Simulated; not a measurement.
**Si215As defect cell: single point and relaxing the atoms**

The task, for Si215As defect cell: 2 runs in a chain (single point and relaxing the atoms).

Program: an electronic-structure code. Level of theory: DFT PBE, scalar-relativistic, plane waves, PAW. These are calculated values, not measurements.

## Step 1: The system as given

The structure is cubic, space group P-43m (No. 215). The conventional cell has a = 16.293 Å, b = 16.293 Å, c = 16.293 Å, α = 90.00°, β = 90.00°, γ = 90.00°. As (site symmetry -43m) has 4 Si at 2.35 Å in its first shell of neighbours. Si (site symmetry m) has 4 Si at 2.35 Å in its first shell of neighbours. Si (site symmetry 3m) has 1 As at 2.35 Å and 3 Si at 2.35 Å in its first shell of neighbours. Si (site symmetry 2mm) is surrounded by 4 Si at 2.35 Å. Si (site symmetry 2) has 4 Si at 2.35 Å in its first shell of neighbours. Only part of the 22 independent sites is listed.

As a file:

```
CELL_PARAMETERS angstrom
16.29300 0.00000 0.00000
0.00000 16.29300 0.00000
0.00000 0.00000 16.29300
ATOMIC_POSITIONS crystal
As 0.00000 0.00000 0.00000
Si 0.00000 0.16667 0.16667
Si 0.16667 0.00000 0.16667
Si 0.16667 0.16667 0.00000
Si 0.08333 0.08333 0.08333
Si 0.08333 0.25000 0.25000
Si 0.25000 0.08333 0.25000
Si 0.25000 0.25000 0.08333
Si 0.00000 0.00000 0.33333
Si 0.00000 0.16667 0.50000
Si 0.16667 0.00000 0.50000
Si 0.16667 0.16667 0.33333
Si 0.08333 0.08333 0.41667
Si 0.08333 0.25000 0.58333
Si 0.25000 0.08333 0.58333
Si 0.25000 0.25000 0.41667
Si 0.00000 0.00000 0.66667
Si 0.00000 0.16667 0.83333
Si 0.16667 0.00000 0.83333
Si 0.16667 0.16667 0.66667
Si 0.08333 0.08333 0.75000
Si 0.08333 0.25000 0.91667
Si 0.25000 0.08333 0.91667
Si 0.25000 0.25000 0.75000
Si 0.00000 0.33333 0.00000
Si 0.00000 0.50000 0.16667
Si 0.16667 0.33333 0.16667
Si 0.16667 0.50000 0.00000
Si 0.08333 0.41667 0.08333
Si 0.08333 0.58333 0.25000
Si 0.25000 0.41667 0.25000
Si 0.25000 0.58333 0.08333
Si 0.00000 0.33333 0.33333
Si 0.00000 0.50000 0.50000
Si 0.16667 0.33333 0.50000
Si 0.16667 0.50000 0.33333
Si 0.08333 0.41667 0.41667
Si 0.08333 0.58333 0.58333
Si 0.25000 0.41667 0.58333
Si 0.25000 0.58333 0.41667
Si 0.00000 0.33333 0.66667
Si 0.00000 0.50000 0.83333
Si 0.16667 0.33333 0.83333
Si 0.16667 0.50000 0.66667
Si 0.08333 0.41667 0.75000
Si 0.08333 0.58333 0.91667
Si 0.25000 0.41667 0.91667
Si 0.25000 0.58333 0.75000
Si 0.00000 0.66667 0.00000
Si 0.00000 0.83333 0.16667
Si 0.16667 0.66667 0.16667
Si 0.16667 0.83333 0.00000
Si 0.08333 0.75000 0.08333
Si 0.08333 0.91667 0.25000
Si 0.25000 0.75000 0.25000
Si 0.25000 0.91667 0.08333
Si 0.00000 0.66667 0.33333
Si 0.00000 0.83333 0.50000
Si 0.16667 0.66667 0.50000
Si 0.16667 0.83333 0.33333
Si 0.08333 0.75000 0.41667
Si 0.08333 0.91667 0.58333
Si 0.25000 0.75000 0.58333
Si 0.25000 0.91667 0.41667
Si 0.00000 0.66667 0.66667
Si 0.00000 0.83333 0.83333
Si 0.16667 0.66667 0.83333
Si 0.16667 0.83333 0.66667
Si 0.08333 0.75000 0.75000
Si 0.08333 0.91667 0.91667
Si 0.25000 0.75000 0.91667
Si 0.25000 0.91667 0.75000
Si 0.33333 0.00000 0.00000
Si 0.33333 0.16667 0.16667
Si 0.50000 0.00000 0.16667
Si 0.50000 0.16667 0.00000
Si 0.41667 0.08333 0.08333
Si 0.41667 0.25000 0.25000
Si 0.58333 0.08333 0.25000
Si 0.58333 0.25000 0.08333
Si 0.33333 0.00000 0.33333
Si 0.33333 0.16667 0.50000
Si 0.50000 0.00000 0.50000
Si 0.50000 0.16667 0.33333
Si 0.41667 0.08333 0.41667
Si 0.41667 0.25000 0.58333
Si 0.58333 0.08333 0.58333
Si 0.58333 0.25000 0.41667
Si 0.33333 0.00000 0.66667
Si 0.33333 0.16667 0.83333
Si 0.50000 0.00000 0.83333
Si 0.50000 0.16667 0.66667
Si 0.41667 0.08333 0.75000
Si 0.41667 0.25000 0.91667
Si 0.58333 0.08333 0.91667
Si 0.58333 0.25000 0.75000
Si 0.33333 0.33333 0.00000
Si 0.33333 0.50000 0.16667
Si 0.50000 0.33333 0.16667
Si 0.50000 0.50000 0.00000
Si 0.41667 0.41667 0.08333
Si 0.41667 0.58333 0.25000
Si 0.58333 0.41667 0.25000
Si 0.58333 0.58333 0.08333
Si 0.33333 0.33333 0.33333
Si 0.33333 0.50000 0.50000
Si 0.50000 0.33333 0.50000
Si 0.50000 0.50000 0.33333
Si 0.41667 0.41667 0.41667
Si 0.41667 0.58333 0.58333
Si 0.58333 0.41667 0.58333
Si 0.58333 0.58333 0.41667
Si 0.33333 0.33333 0.66667
Si 0.33333 0.50000 0.83333
Si 0.50000 0.33333 0.83333
Si 0.50000 0.50000 0.66667
Si 0.41667 0.41667 0.75000
Si 0.41667 0.58333 0.91667
Si 0.58333 0.41667 0.91667
Si 0.58333 0.58333 0.75000
Si 0.33333 0.66667 0.00000
Si 0.33333 0.83333 0.16667
Si 0.50000 0.66667 0.16667
Si 0.50000 0.83333 0.00000
Si 0.41667 0.75000 0.08333
Si 0.41667 0.91667 0.25000
Si 0.58333 0.75000 0.25000
Si 0.58333 0.91667 0.08333
Si 0.33333 0.66667 0.33333
Si 0.33333 0.83333 0.50000
Si 0.50000 0.66667 0.50000
Si 0.50000 0.83333 0.33333
Si 0.41667 0.75000 0.41667
Si 0.41667 0.91667 0.58333
Si 0.58333 0.75000 0.58333
Si 0.58333 0.91667 0.41667
Si 0.33333 0.66667 0.66667
Si 0.33333 0.83333 0.83333
Si 0.50000 0.66667 0.83333
Si 0.50000 0.83333 0.66667
Si 0.41667 0.75000 0.75000
Si 0.41667 0.91667 0.91667
Si 0.58333 0.75000 0.91667
Si 0.58333 0.91667 0.75000
Si 0.66667 0.00000 0.00000
Si 0.66667 0.16667 0.16667
Si 0.83333 0.00000 0.16667
Si 0.83333 0.16667 0.00000
Si 0.75000 0.08333 0.08333
Si 0.75000 0.25000 0.25000
Si 0.91667 0.08333 0.25000
Si 0.91667 0.25000 0.08333
Si 0.66667 0.00000 0.33333
Si 0.66667 0.16667 0.50000
Si 0.83333 0.00000 0.50000
Si 0.83333 0.16667 0.33333
Si 0.75000 0.08333 0.41667
Si 0.75000 0.25000 0.58333
Si 0.91667 0.08333 0.58333
Si 0.91667 0.25000 0.41667
Si 0.66667 0.00000 0.66667
Si 0.66667 0.16667 0.83333
Si 0.83333 0.00000 0.83333
Si 0.83333 0.16667 0.66667
Si 0.75000 0.08333 0.75000
Si 0.75000 0.25000 0.91667
Si 0.91667 0.08333 0.91667
Si 0.91667 0.25000 0.75000
Si 0.66667 0.33333 0.00000
Si 0.66667 0.50000 0.16667
Si 0.83333 0.33333 0.16667
Si 0.83333 0.50000 0.00000
Si 0.75000 0.41667 0.08333
Si 0.75000 0.58333 0.25000
Si 0.91667 0.41667 0.25000
Si 0.91667 0.58333 0.08333
Si 0.66667 0.33333 0.33333
Si 0.66667 0.50000 0.50000
Si 0.83333 0.33333 0.50000
Si 0.83333 0.50000 0.33333
Si 0.75000 0.41667 0.41667
Si 0.75000 0.58333 0.58333
Si 0.91667 0.41667 0.58333
Si 0.91667 0.58333 0.41667
Si 0.66667 0.33333 0.66667
Si 0.66667 0.50000 0.83333
Si 0.83333 0.33333 0.83333
Si 0.83333 0.50000 0.66667
Si 0.75000 0.41667 0.75000
Si 0.75000 0.58333 0.91667
Si 0.91667 0.41667 0.91667
Si 0.91667 0.58333 0.75000
Si 0.66667 0.66667 0.00000
Si 0.66667 0.83333 0.16667
Si 0.83333 0.66667 0.16667
Si 0.83333 0.83333 0.00000
Si 0.75000 0.75000 0.08333
Si 0.75000 0.91667 0.25000
Si 0.91667 0.75000 0.25000
Si 0.91667 0.91667 0.08333
Si 0.66667 0.66667 0.33333
Si 0.66667 0.83333 0.50000
Si 0.83333 0.66667 0.50000
Si 0.83333 0.83333 0.33333
Si 0.75000 0.75000 0.41667
Si 0.75000 0.91667 0.58333
Si 0.91667 0.75000 0.58333
Si 0.91667 0.91667 0.41667
Si 0.66667 0.66667 0.66667
Si 0.66667 0.83333 0.83333
Si 0.83333 0.66667 0.83333
Si 0.83333 0.83333 0.66667
Si 0.75000 0.75000 0.75000
Si 0.75000 0.91667 0.91667
Si 0.91667 0.75000 0.91667
Si 0.91667 0.91667 0.75000
```

[end of part 1 of 2]

Wall-clock times with 216 atoms in the input: PBE single point, 2.2 min; PBE relaxation, 8.3 min. They ran on 8 threads of Arm Neoverse V2. Launch command: `dft run input.yaml --threads 8 --pin off --max-ram 24576MiB --backend cpu --events-out ev --progress --plain --runs-dir out`. This isn't a like-for-like benchmark. The hosts were shared with other jobs. The program was a development build.
